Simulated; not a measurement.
Working through energies of removing a hydrogen of CH4FNSSi, SMILES N[Si]1(F)CS1

With the program's Python interface.

At the Python prompt:
```pycon
>>> import dft
>>> def energy(molecule, charge=0, unpaired=0):
...     calc = molecule.calculation().basis(gaussian='def2-SVP').functional('HF')
...     if charge:
...         calc = calc.charge(charge)
...     if unpaired:
...         calc = calc.spin('collinear', total=unpaired)
...     report = calc.run(threads=1, backend='cpu').report
...     if report['published_state_doubts']:
...         print('  doubts:', report['published_state_doubts'])
...     return report['free_energy_ev']
...
>>> GEOMETRY = '''
... N     0.35380    0.66380    1.50660
... Si    0.64450    0.07480   -0.02620
... F     1.69110   -1.08420    0.07740
... C    -0.45630    0.06330   -1.35910
... S    -1.26600   -1.03590   -0.30660
... H    -0.61970    0.37330    1.73990
... H     0.96100    0.25890    2.15830
... H    -1.03400    0.99050   -1.55280
... H    -0.18590   -0.35080   -2.25460
... '''
>>> def without(molecule, index):
...     rest = dft.Crystal.molecule()
...     for i, site in enumerate(molecule.cartesian_sites):
...         if i != index:
...             rest = rest.atom(site.symbol, site.position_ang)
...     return rest
...
>>> molecule = dft.Crystal.molecule()
>>> for line in GEOMETRY.strip().splitlines():
...     symbol, *xyz = line.split()
...     molecule = molecule.atom(symbol, [float(v) for v in xyz])
...
>>> whole = energy(molecule, 0)
>>> hydrogen = energy(dft.Crystal.molecule().atom('H', (0, 0, 0)), 0, 1)
>>> print(f'E(molecule) = {whole:.5f} eV, E(H) = {hydrogen:.5f} eV')
E(molecule) = -23951.09565 eV, E(H) = -13.58606 eV
>>> for index in [6, 8]:
...     radical = energy(without(molecule, index), 0, 1)
...     print(f'H{index}: homolysis {(radical + hydrogen - whole):.3f} eV')
...     anion = energy(without(molecule, index), -1)
...     print(f'H{index}: loss of a proton {(anion - whole):.3f} eV')
...
H6: homolysis 3.825 eV
H6: loss of a proton 16.802 eV
H8: homolysis 3.182 eV
H8: loss of a proton 17.431 eV
```

Reading the output:
- Total energies depend on the basis set; only differences at equal settings carry meaning.
- The geometry is a force-field or estimated start, not a minimum of this method, and the basis set is short of its limit. All parts are taken at fixed geometry, without zero-point energy.
- Hartree-Fock leaves correlation out, so bond, atomisation and ionisation energies come out well too low.
- Anions want diffuse functions, which this basis lacks.
- Finished in 17 s on 1 thread of Arm Neoverse V1, with other jobs on the host, peak memory 0.29 GiB.
